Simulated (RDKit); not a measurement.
# One shape, several levels: C3H5FSi (SMILES FC1C=C1[SiH3])

Wanted: a comparison of 3 runs (MMFF94, UFF, extended Hückel) of C3H5FSi. The job is set up through a Python script.

The calculation is run with RDKit 2026.09.1.

2 further runs of the same task are left out: 2 set aside as unsound or not needed.

### Step 1. Starting point

The species is C3H5FSi (10 atoms), meant as a singlet with charge 0. As SMILES, `FC1C=C1[SiH3]`. The shape is that of a GFN2-xTB optimisation.

Bond lengths: F1–C2 1.387 Å, C2–C3 1.468 Å, C2–C4 1.494 Å, C3–C4 1.315 Å, C4–Si5 1.864 Å, C2–H6 1.084 Å, C3–H7 1.062 Å, Si5–H8 1.461 Å, Si5–H9 1.463 Å, Si5–H10 1.464 Å. Some angles: F1–C2–C3 118.6°, F1–C2–C4 118.2°, C3–C2–C4 52.7°, C2–C3–C4 64.7°, C2–C4–C3 62.6°, C2–C4–Si5 143.9°, C3–C4–Si5 153.2°, F1–C2–H6 108.3°, C3–C2–H6 125.1°, C4–C2–H6 124.7°.

### Step 2. The energy at MMFF94 (run 1)

Input file mol.sdf:

```

     RDKit          3D

 10 10  0  0  0  0  0  0  0  0999 V2000
   -2.3089    0.5421   -0.5279 F   0  0  0  0  0  0  0  0  0  0  0  0
   -1.3208    0.6378    0.4406 C   0  0  1  0  0  0  0  0  0  0  0  0
   -0.8827   -0.5875    1.1191 C   0  0  0  0  0  0  0  0  0  0  0  0
   -0.0452   -0.1093    0.2253 C   0  0  0  0  0  0  0  0  0  0  0  0
    1.5011   -0.1817   -0.8122 Si  0  0  0  0  0  4  0  0  0  0  0  0
   -1.3920    1.6154    0.9031 H   0  0  0  0  0  0  0  0  0  0  0  0
   -1.1570   -1.3374    1.8197 H   0  0  0  0  0  0  0  0  0  0  0  0
    1.1028   -0.4708   -2.1882 H   0  0  0  0  0  0  0  0  0  0  0  0
    2.3556   -1.2367   -0.2681 H   0  0  0  0  0  0  0  0  0  0  0  0
    2.1471    1.1280   -0.7116 H   0  0  0  0  0  0  0  0  0  0  0  0
  2  1  1  0
  3  2  1  0
  4  3  2  0
  4  2  1  0
  5  4  1  0
  2  6  1  1
  7  3  1  0
  8  5  1  0
  9  5  1  0
 10  5  1  0
M  END
$$$$
```

Input file run.py:

```python
import json
import numpy as np
from rdkit import Chem
from rdkit.Chem import AllChem

molecule = Chem.MolFromMolFile("mol.sdf", removeHs=False)
symbols = [a.GetSymbol() for a in molecule.GetAtoms()]
start = molecule.GetConformer().GetPositions().copy()

props = AllChem.MMFFGetMoleculeProperties(molecule, mmffVariant="MMFF94")
ff = AllChem.MMFFGetMoleculeForceField(molecule, props)
e = ff.CalcEnergy()
g = np.array(ff.CalcGrad()).reshape(-1, 3)
print(f"MMFF94 energy {e:.5f} kcal/mol, gradient norm {np.linalg.norm(g):.4f} kcal/mol/angstrom")
print("atom  type  charge   gradient")
for i, a in enumerate(symbols):
    print(f"{a:<2}{i + 1:<3} {props.GetMMFFAtomType(i):4d} {props.GetMMFFPartialCharge(i):8.4f}  " + " ".join(f"{c:9.4f}" for c in g[i]))
names = ["Bond", "Angle", "StretchBend", "Oop", "Torsion", "VdW", "Ele"]
terms = []
for name in names:
    for other in names:
        getattr(props, f"SetMMFF{other}Term")(other == name)
    terms.append(AllChem.MMFFGetMoleculeForceField(molecule, props).CalcEnergy())
    print(f"{name:<12} {terms[-1]:11.5f} kcal/mol")
json.dump(dict(symbols=symbols, start=start.tolist(), energy=e, gradient=g.tolist(), charges_other=[props.GetMMFFPartialCharge(i) for i in range(len(symbols))], atom_types=[str(props.GetMMFFAtomType(i)) for i in range(len(symbols))], energy_term_names=names, energy_terms=terms), open("results.json", "w"))
```

On the command line:

```console
python run.py
```

What it wrote:

```text
MMFF94 energy 38.36198 kcal/mol, gradient norm 120.1934 kcal/mol/angstrom
atom  type  charge   gradient
F 1     11  -0.2317    -5.2440    9.0853    0.1109
C 2     22   0.2117   -30.5105   32.3395   10.4506
C 3      2  -0.1900   -10.6826  -34.7063   25.2792
C 4      2  -0.2690    -5.0709  -10.1161   17.6732
Si5     19   0.8290    79.6346   -6.6281  -53.2516
H 6      5   0.1000   -16.1813    9.0144   -9.4958
H 7      5   0.1500    -0.4558    0.0001    1.5408
H 8      5  -0.2000    -0.2907    1.6099    8.1914
H 9      5  -0.2000    -6.1040    5.1495   -1.3728
H 10     5  -0.2000    -5.0946   -5.7482    0.8741
Bond             2.01534 kcal/mol
Angle           34.08880 kcal/mol
StretchBend      4.15063 kcal/mol
Oop              0.03720 kcal/mol
Torsion          0.22140 kcal/mol
VdW             -0.26890 kcal/mol
Ele             -1.88250 kcal/mol
```

Wall time 0.12 s (1 thread of Intel Xeon 6975P-C (Granite Rapids), shared host).

### Step 3. A single-point energy at UFF (run 2)

Input file mol.xyz:

```xyz
10

F     -2.308930     0.542100    -0.527910
C     -1.320800     0.637840     0.440650
C     -0.882730    -0.587530     1.119090
C     -0.045220    -0.109300     0.225340
Si     1.501120    -0.181660    -0.812170
H     -1.392030     1.615410     0.903110
H     -1.156990    -1.337410     1.819740
H      1.102830    -0.470810    -2.188230
H      2.355600    -1.236690    -0.268070
H      2.147140     1.128050    -0.711560
```

Input file job.py:

```python
# UFF energy with RDKit
import json
import numpy as np
from rdkit import Chem
from rdkit.Chem import AllChem
from rdkit.Chem import rdDetermineBonds

mol = Chem.MolFromXYZFile("mol.xyz")
rdDetermineBonds.DetermineBonds(mol, charge=0)
print("perceived SMILES:", Chem.MolToSmiles(Chem.RemoveHs(mol)))
symbols = [a.GetSymbol() for a in mol.GetAtoms()]
start = mol.GetConformer().GetPositions().copy()

ff = AllChem.UFFGetMoleculeForceField(mol)
e = ff.CalcEnergy()
g = np.array(ff.CalcGrad()).reshape(-1, 3)
print(f"UFF energy {e:.5f} kcal/mol, gradient norm {np.linalg.norm(g):.4f} kcal/mol/angstrom")
json.dump(dict(symbols=symbols, start=start.tolist(), energy=e, gradient=g.tolist()), open("results.json", "w"))
```

On the command line:

```console
python job.py
```

What it wrote:

```text
perceived SMILES: F[C@H]1C=C1[SiH3]
UFF energy 135.57060 kcal/mol, gradient norm 365.0915 kcal/mol/angstrom
```

It took 0.12 s on 1 thread of Intel Xeon 6975P-C (Granite Rapids), shared host.

### Step 4. The charge distribution at extended Hückel (run 3)

mol.xyz is that of step 3.

Input file run.py:

```python
# eht eht with RDKit
import json
import numpy as np
from rdkit import Chem
from rdkit.Chem import AllChem
from rdkit.Chem import rdDetermineBonds
from rdkit.Chem import rdEHTTools

molecule = Chem.MolFromXYZFile("mol.xyz")
symbols = [a.GetSymbol() for a in molecule.GetAtoms()]
start = molecule.GetConformer().GetPositions().copy()

ok, res = rdEHTTools.RunMol(molecule, keepOverlapAndHamiltonianMatrices=True)
if not ok:
    raise RuntimeError("the extended Hueckel run failed")
eps = np.array(res.GetOrbitalEnergies())
nel = res.numElectrons
homo = (nel + 1) // 2 - 1
print(f"{res.numOrbitals} orbitals, {nel} valence electrons, sum of one-electron energies {res.totalEnergy:.4f} eV")
for i in range(max(0, homo - 3), min(len(eps), homo + 6)):
    print(f"{i + 1:4d} {eps[i]:10.4f} eV", "(HOMO)" if i == homo else "(LUMO)" if i == homo + 1 else "")
q = np.array(res.GetAtomicCharges())
print("Mulliken charges:", " ".join(f"{a}{i + 1}={c:+.3f}" for i, (a, c) in enumerate(zip(symbols, q))))
op = res.GetReducedOverlapPopulationMatrix()
pairs = [(k, i, op[i * (i + 1) // 2 + k]) for i in range(len(symbols)) for k in range(i) if abs(op[i * (i + 1) // 2 + k]) > 0.1]
print("reduced overlap populations above 0.1")
for k, i, p in pairs:
    print(f"  {symbols[k]}{k + 1}-{symbols[i]}{i + 1} {p:7.3f}")
json.dump(dict(symbols=symbols, start=start.tolist(), energy=res.totalEnergy * 23.060548, homo=eps[homo], lumo=eps[homo + 1] if homo + 1 < len(eps) else None, orbital_energies=eps.round(4).tolist(), charges_mulliken=q.tolist(), bond_orders=[[k + 1, i + 1, round(p, 4)] for k, i, p in pairs], nel=nel), open("results.json", "w"))
```

On the command line:

```console
python run.py
```

What it wrote:

```text
25 orbitals, 28 valence electrons, sum of one-electron energies -535.9634 eV
  11   -14.8913 eV
  12   -13.5334 eV
  13   -12.8848 eV
  14   -12.3353 eV (HOMO)
  15    -8.0875 eV (LUMO)
  16    -2.3977 eV
  17     5.6587 eV
  18     6.1059 eV
  19     6.4171 eV
Mulliken charges: F1=-0.605 C2=+0.585 C3=-0.091 C4=-0.257 Si5=+0.930 H6=+0.003 H7=+0.075 H8=-0.209 H9=-0.216 H10=-0.215
reduced overlap populations above 0.1
  F1-C2   0.444
  C2-C3   0.681
  C2-C4   0.632
  C3-C4   1.231
  C4-Si5   0.746
  C2-H6   0.806
  C3-H7   0.790
  Si5-H8   0.740
  Si5-H9   0.741
  Si5-H10   0.739
```

Wall time 0.14 s (1 thread of Intel Xeon 6975P-C (Granite Rapids), shared host).

Atomic charges (e):

```tsv
atom	Mulliken
F1	-0.605
C2	+0.585
C3	-0.091
C4	-0.257
Si5	+0.930
H6	+0.003
H7	+0.075
H8	-0.209
H9	-0.216
H10	-0.215
```

### Step 5. Overview of the runs

```tsv
run	level	task	energy (Eh)	largest force (eV/Å)	wall time
1	MMFF94	energy	0.061134	4.164	0.12 s
2	UFF	energy	0.216045	10.678	0.12 s
3	extended Hückel	properties	-19.696290	–	0.14 s
```

### Step 6. Summary of results

```
                      quantity         value
run 3: sum of orbital energies  -19.69629 Eh
            run 3: HOMO energy     -12.34 eV
            run 3: LUMO energy      -8.09 eV
          run 3: HOMO–LUMO gap       4.25 eV
```

Force-field and semi-empirical energies have zeros of their own, so their totals don't compare. All runs together took 0.38 s, the longest 0.14 s.
